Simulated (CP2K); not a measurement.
# C3H4AlF (SMILES C#[C][Al]([CH3])[F]): PBE/TZV2P-MOLOPT-PBE-GTH (core potential)

Aim: the energy change on altering one bond length of C3H4AlF at PBE/TZV2P-MOLOPT-PBE-GTH (core potential), from 2 runs. 

Program for the calculation: CP2K 2026.2.

## (1) The system as given

The species is C3H4AlF (9 atoms), meant as a singlet with charge 0. SMILES: `C#[C][Al]([CH3])[F]`. Geometry: relaxed at PBE0-D4/def2-TZVP.

Bond lengths: C1–C2 1.210 Å, C2–Al3 1.900 Å, Al3–C4 1.931 Å, Al3–F5 1.650 Å, C1–H6 1.067 Å, C4–H7 1.094 Å, C4–H8 1.094 Å, C4–H9 1.092 Å. Some angles: C1–C2–Al3 177.8°, C2–Al3–C4 124.6°, C2–Al3–F5 116.1°, C4–Al3–F5 119.2°, C2–C1–H6 179.6°, Al3–C4–H7 110.8°, Al3–C4–H8 110.9°, Al3–C4–H9 112.0°, H7–C4–H8 106.6°, H7–C4–H9 108.1°.

## (2) A single-point energy at PBE/TZV2P-MOLOPT-PBE-GTH (core potential)

File mol.inp:

```
&GLOBAL
   PROJECT mol
   RUN_TYPE ENERGY
   PRINT_LEVEL MEDIUM
&END

&FORCE_EVAL
   METHOD Quickstep
   &DFT
      BASIS_SET_FILE_NAME BASIS_MOLOPT_UZH
      POTENTIAL_FILE_NAME POTENTIAL_UZH
      CHARGE 0
      MULTIPLICITY 1
      &QS
         METHOD GPW
         EPS_DEFAULT 1.0E-10
      &END
      &MGRID
         CUTOFF 400
         REL_CUTOFF 50
         NGRIDS 4
      &END
      &POISSON
         PERIODIC NONE
         POISSON_SOLVER MULTIPOLE
      &END
      &SCF
         SCF_GUESS ATOMIC
         EPS_SCF 1.0E-06
         MAX_SCF 30
         &OT ON
            MINIMIZER DIIS
            PRECONDITIONER FULL_ALL
         &END
         &OUTER_SCF
            EPS_SCF 1.0E-06
            MAX_SCF 5
         &END
      &END
      &XC
         &XC_FUNCTIONAL PBE
         &END
      &END
      &PRINT
         &MOMENTS
            PERIODIC F
            REFERENCE COM
            MAX_MOMENT 1
         &END
         &MO_CUBES
            NLUMO 1
            NHOMO -1
            WRITE_CUBE F
         &END
         &HIRSHFELD OFF
         &END
      &END
   &END
   &SUBSYS
      &CELL
         ABC [angstrom] 9.4 13.2 10.2
         PERIODIC NONE
      &END
      &COORD
         SCALED T
         C    0.51611702   0.65846212   0.57375000
         C    0.52576596   0.57220455   0.53461275
         Al   0.53652128   0.43511364   0.47857353
         C    0.44662766   0.32269697   0.56687745
         F    0.63009574   0.41375000   0.34457353
         H    0.50807447   0.73469697   0.60769118
         H    0.36990426   0.28521970   0.50239706
         H    0.52506383   0.26530303   0.59448529
         H    0.39064894   0.34664394   0.65542647
      &END
      &KIND C
         BASIS_SET TZV2P-MOLOPT-PBE-GTH-q4
         POTENTIAL GTH-PBE-q4
      &END
      &KIND Al
         BASIS_SET TZV2P-MOLOPT-PBE-GTH-q3
         POTENTIAL GTH-PBE-q3
      &END
      &KIND F
         BASIS_SET TZV2P-MOLOPT-PBE-GTH-q7
         POTENTIAL GTH-PBE-q7
      &END
      &KIND H
         BASIS_SET TZV2P-MOLOPT-PBE-GTH-q1
         POTENTIAL GTH-PBE-q1
      &END
   &END
&END
```

Launch:

```console
$ OMP_NUM_THREADS=1 cp2k.psmp -i mol.inp -o mol.out
```

Log:

```text
CP2K| version string:                                       CP2K version 2026.2
[...]
 GLOBAL| Method name                                                        CP2K
[...]
 GLOBAL| Run type                                                         ENERGY
[...]
 DFT| Spin restricted Kohn-Sham (RKS) calculation                            RKS
 DFT| Multiplicity                                                             1
[...]
 DFT| Charge                                                                   0
[...]
 FUNCTIONAL| PBE:
 QS| Method:                                                                 GPW
[...]
 QS| Density cutoff [a.u.]:                                                200.0
[...]
 QS| Relative density cutoff [a.u.]:                                        25.0
[...]
                             - Atoms:                                          9
[...]
                             - Spherical basis functions:                    201
[...]
 Number of electrons:                                                         26
[...]
     1 OT DIIS     0.15E+00    1.7     0.10409522       -43.5470462438 -4.35E+01
[...]
    25 OT DIIS     0.15E+00    1.9     0.00000073       -45.7434419067 -1.76E-10
  *** SCF run converged in    25 steps ***
[...]
  Overlap energy of the core charge distribution:               0.00001401885145
  Self energy of the core charge distribution:               -115.61541591680756
  Core Hamiltonian energy:                                     33.71197769930652
  Hartree energy:                                              48.20746661279885
  Exchange-correlation energy:                                -12.04748432084335
  Total energy:                                               -45.74344190669411
[...]
                     Mulliken Population Analysis
 #  Atom  Element  Kind  Atomic population                           Net charge
       1     C        1          4.169305                             -0.169305
       2     C        1          4.122836                             -0.122836
       3     Al       2          2.113251                              0.886749
       4     C        1          4.125199                             -0.125199
       5     F        3          7.492438                             -0.492438
       6     H        4          0.954772                              0.045228
       7     H        4          1.010215                             -0.010215
       8     H        4          1.009195                             -0.009195
       9     H        4          1.002788                             -0.002788
 # Total charge                             26.000000                 -0.000000
[...]
  Dipole moment [Debye]
    X= -0.1097685E+01 Y=  0.1482493E+00 Z=  0.1646734E+01  Total=      1.9845967
[...]
 HOMO - LUMO gap [eV] :    5.135900
 ENERGY| Total FORCE_EVAL ( QS ) energy [hartree]            -45.743441906694109
[...]
```

Wall time 49 s (1 thread of INTEL XEON PLATINUM 8581C at 2.10GHz (Emerald Rapids), shared host); peak memory 1 GiB.

## (3) The distorted shape

File run.inp:

```
&FORCE_EVAL
   METHOD Quickstep
   &DFT
      BASIS_SET_FILE_NAME BASIS_MOLOPT_UZH
      POTENTIAL_FILE_NAME POTENTIAL_UZH
      &QS
         METHOD GPW
         EPS_DEFAULT 1.0E-10
      &END QS
      &MGRID
         CUTOFF 400
         REL_CUTOFF 50
         NGRIDS 4
      &END MGRID
      &POISSON
         PERIODIC NONE
         POISSON_SOLVER MULTIPOLE
      &END POISSON
      &SCF
         SCF_GUESS ATOMIC
         EPS_SCF 1.0E-06
         MAX_SCF 80
         ADDED_MOS 3
         &DIAGONALIZATION
            ALGORITHM STANDARD
         &END DIAGONALIZATION
         &MIXING
            METHOD BROYDEN_MIXING
            ALPHA 0.3
            NBUFFER 8
         &END MIXING
      &END SCF
      &XC
         &XC_FUNCTIONAL PBE
         &END XC_FUNCTIONAL
      &END XC
      &PRINT
         &MOMENTS
            PERIODIC F
            REFERENCE COM
            MAX_MOMENT 1
         &END MOMENTS
         &MO ON
            ENERGIES T
            OCCUPATION_NUMBERS T
            NDIGITS 6
            &EACH
               QS_SCF 0
            &END EACH
            ADD_LAST NUMERIC
         &END MO
         &HIRSHFELD OFF
         &END HIRSHFELD
      &END PRINT
   &END DFT
   &SUBSYS
      &CELL
         ABC 9.4 13.8 10.2
         PERIODIC NONE
      &END CELL
      &COORD
         UNIT bohr
         C     -0.7086889     6.3796436     0.2247395
         C     -0.5372907     4.2280014    -0.5296392
         Al    -0.3462394     0.8083530    -1.6098067
         C     -1.9430580    -1.9958116     0.0922697
         F      1.3159637     0.2754503    -4.1926843
         H     -0.8515522     8.2812750     0.8789626
         H     -3.3059285    -2.9306591    -1.1506032
         H      0.5648391    -4.5727593     1.0501208
         H     -2.9374319    -1.3984691     1.7990703
      &END COORD
      &TOPOLOGY
         &CENTER_COORDINATES
         &END CENTER_COORDINATES
      &END TOPOLOGY
      &KIND C
         BASIS_SET TZV2P-MOLOPT-PBE-GTH-q4
         POTENTIAL GTH-PBE-q4
      &END KIND
      &KIND Al
         BASIS_SET TZV2P-MOLOPT-PBE-GTH-q3
         POTENTIAL GTH-PBE-q3
      &END KIND
      &KIND F
         BASIS_SET TZV2P-MOLOPT-PBE-GTH-q7
         POTENTIAL GTH-PBE-q7
      &END KIND
      &KIND H
         BASIS_SET TZV2P-MOLOPT-PBE-GTH-q1
         POTENTIAL GTH-PBE-q1
      &END KIND
   &END SUBSYS
&END FORCE_EVAL

&GLOBAL
   PROJECT run
   RUN_TYPE ENERGY
   PRINT_LEVEL MEDIUM
&END GLOBAL
```

Launch:

```console
$ OMP_NUM_THREADS=1 cp2k.psmp -i run.inp > run.out 2>&1
```

Log (excerpt; [...] marks lines left out):

```text
CP2K| version string:                                       CP2K version 2026.2
[...]
 GLOBAL| Method name                                                        CP2K
[...]
 GLOBAL| Run type                                                         ENERGY
[...]
 DFT| Spin restricted Kohn-Sham (RKS) calculation                            RKS
 DFT| Multiplicity                                                             1
[...]
 DFT| Charge                                                                   0
[...]
 FUNCTIONAL| PBE:
 QS| Method:                                                                 GPW
[...]
 QS| Density cutoff [a.u.]:                                                200.0
[...]
 QS| Relative density cutoff [a.u.]:                                        25.0
[...]
                             - Atoms:                                          9
[...]
                             - Spherical basis functions:                    201
[...]
 Number of electrons:                                                         26
[...]
     1 NoMix/Diag. 0.30E+00    1.8     1.73396681       -44.9183098548 -4.49E+01
[...]
    25 Broy./Diag. 0.30E+00    2.3     0.00000048       -45.6252673409 -3.78E-07
  *** SCF run converged in    25 steps ***
[...]
  Overlap energy of the core charge distribution:               0.00001373023053
  Self energy of the core charge distribution:               -115.61541591680756
  Core Hamiltonian energy:                                     33.35759705857457
  Hartree energy:                                              48.51468540875592
  Exchange-correlation energy:                                -11.88214762162213
  Total energy:                                               -45.62526734086867
[...]
                     Mulliken Population Analysis
 #  Atom  Element  Kind  Atomic population                           Net charge
       1     C        1          4.163265                             -0.163265
       2     C        1          4.125085                             -0.125085
       3     Al       2          2.138395                              0.861605
       4     C        1          4.190133                             -0.190133
[...]
  Dipole moment [Debye]
    X= -0.1554065E+01 Y=  0.7379681E+00 Z=  0.1479138E+01  Total=      2.2688242
 ENERGY| Total FORCE_EVAL ( QS ) energy [hartree]            -45.625267340868668
[...]
```

Run time: 60 s. Hardware: 1 thread of INTEL XEON PLATINUM 8581C at 2.10GHz (Emerald Rapids), shared host; peak memory 1.9 GiB.

## (4) Summary of results

At PBE/TZV2P-MOLOPT-PBE-GTH (core potential):

| quantity | value |
| --- | --- |
| first shape: total energy | -45.74344 Eh |
| first shape: dipole moment | 1.98 D |
| first shape: HOMO energy | -7.08 eV |
| first shape: LUMO energy | -1.94 eV |
| first shape: HOMO–LUMO gap | 5.14 eV |
| distorted shape: total energy | -45.62527 Eh |
| distorted shape: dipole moment | 2.27 D |
| distorted shape: HOMO energy | -7.11 eV |
| distorted shape: LUMO energy | -3.35 eV |
| distorted shape: HOMO–LUMO gap | 3.76 eV |
| energy change with the C4–H8 bond stretched from 1.094 to 1.969 Å | 3.216 eV |

In words: With the C4–H8 bond stretched from 1.094 to 1.969 Å the energy rises by 3.22 eV (74 kcal/mol). The first shape isn't relaxed at this level, so the change isn't measured from a minimum. A restricted reference can't describe the breaking bond well at this length.
